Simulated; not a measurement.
# MoW4S8Cl2O2: the cost of one run

Method: DFT PBE+D3(BJ), scalar-relativistic, plane waves, PAW.

3 further runs of the same task are left out: 3 set aside as unsound or not needed.

## 1. Starting point

Symmetry: P-6m2, No. 187, hexagonal system. The conventional cell has a = 3.157 Å, b = 3.157 Å, c = 19.145 Å, α = 90.00°, β = 90.00°, γ = 120.00°. Around S (site symmetry 3m) lie 3 W at 2.41 Å. W (site symmetry -6m2) is surrounded by 6 S at 2.41 Å.

Structure file:

```cif
data_structure
_symmetry_space_group_name_H-M 'P-6m2'
_symmetry_Int_Tables_number 187
_cell_length_a 3.1572
_cell_length_b 3.1572
_cell_length_c 19.1453
_cell_angle_alpha 90.000
_cell_angle_beta 90.000
_cell_angle_gamma 120.000
_cell_volume 165.27
loop_
_atom_site_label
_atom_site_type_symbol
_atom_site_symmetry_multiplicity
_atom_site_Wyckoff_symbol
_atom_site_fract_x
_atom_site_fract_y
_atom_site_fract_z
_atom_site_occupancy
S1 S 2 h 0.33333 0.66667 0.91763 1
W1 W 1 e 0.66667 0.33333 0.00000 1
```

Planes are indexed in the bulk's conventional cell (R3m (No. 160)), a = 3.157 Å, b = 3.157 Å, c = 18.118 Å, α = 90.00°, β = 90.00°, γ = 120.00°.

This (001) slab, 3.1 Å thick as cut, with 16 Å of vacuum, in a 2×2 surface cell; its outer planes are S (top) and S (bottom), was relaxed beforehand with its lower half held: -48769.4299 eV, gap on the mesh 1.93 eV, ionisation potential 5.68 eV, electron affinity 3.75 eV.

## 2. MoO2Cl2, flat, over a bridge (S-S) site

input.yaml reads:

```yaml
crystal:
  lattice:
    - [6.3144062729, 0.0, 0.0]
    - [-3.1572031364, 5.4684362421, 0.0]
    - [0.0, 0.0, 23.9213666258]
  atoms:
    - { symbol: S, position: [0.6666666667, 0.3333333333, 0.3344290535] }
    - { symbol: S, position: [0.6666666667, 0.8333333333, 0.3344290535] }
    - { symbol: S, position: [0.1666666667, 0.3333333333, 0.3344290535] }
    - { symbol: S, position: [0.1666666667, 0.8333333333, 0.3344290535] }
    - { symbol: W, position: [0.3333333333, 0.1666666667, 0.400354919] }
    - { symbol: W, position: [0.3333333333, 0.6666666667, 0.400354919] }
    - { symbol: W, position: [0.8333333333, 0.1666666667, 0.400354919] }
    - { symbol: W, position: [0.8333333333, 0.6666666667, 0.400354919] }
    - { symbol: S, position: [0.6666666667, 0.3333333333, 0.4662801139] }
    - { symbol: S, position: [0.6666666667, 0.8333333333, 0.4662801139] }
    - { symbol: S, position: [0.1666666667, 0.3333333333, 0.4662801139] }
    - { symbol: S, position: [0.1666666667, 0.8333333333, 0.4662801139] }
    - { symbol: Mo, position: [0.2646743945, 0.6746536163, 0.5895172202] }
    - { symbol: O, position: [0.4166666667, 0.8333333333, 0.5314937794] }
    - { symbol: O, position: [0.4166666667, 0.8333333333, 0.6475448413] }
    - { symbol: Cl, position: [0.2421387609, 0.3060027587, 0.5895172202] }
    - { symbol: Cl, position: [-0.1168712308, 0.6214122279, 0.5895172202] }
basis:
  ecutwfc: 420
kpoints:
  mp_grid: { grid: [3, 3, 1] }
hamiltonian:
  xc: pbe
  dispersion: d3bj
scf:
  occupations: { method: gaussian, width: 0.05 }
output:
  forces: true
  eigenvalues: true
  write_density: true
  write_potential: true
  elf: true
  volumetric_format: npy
relax:
  adjacent_minimum: "off"
  f_tol: 0.04
  max_steps: 100
  constraints: [{ sites: [0, 1, 2, 3] }]
efield:
  axis: 3
  dipole_correction: true
  ramp_width: 0.04
```

Run with:

```bash
$ dft run input.yaml --threads 4 --pin off --max-ram 10240MiB --backend cpu --events-out ev --progress --plain --runs-dir out
```

Q: Estimate wall time and peak memory on 4 threads of Arm Neoverse V1, shared host.

About 3.6 min, with a peak of 1.9 GiB.
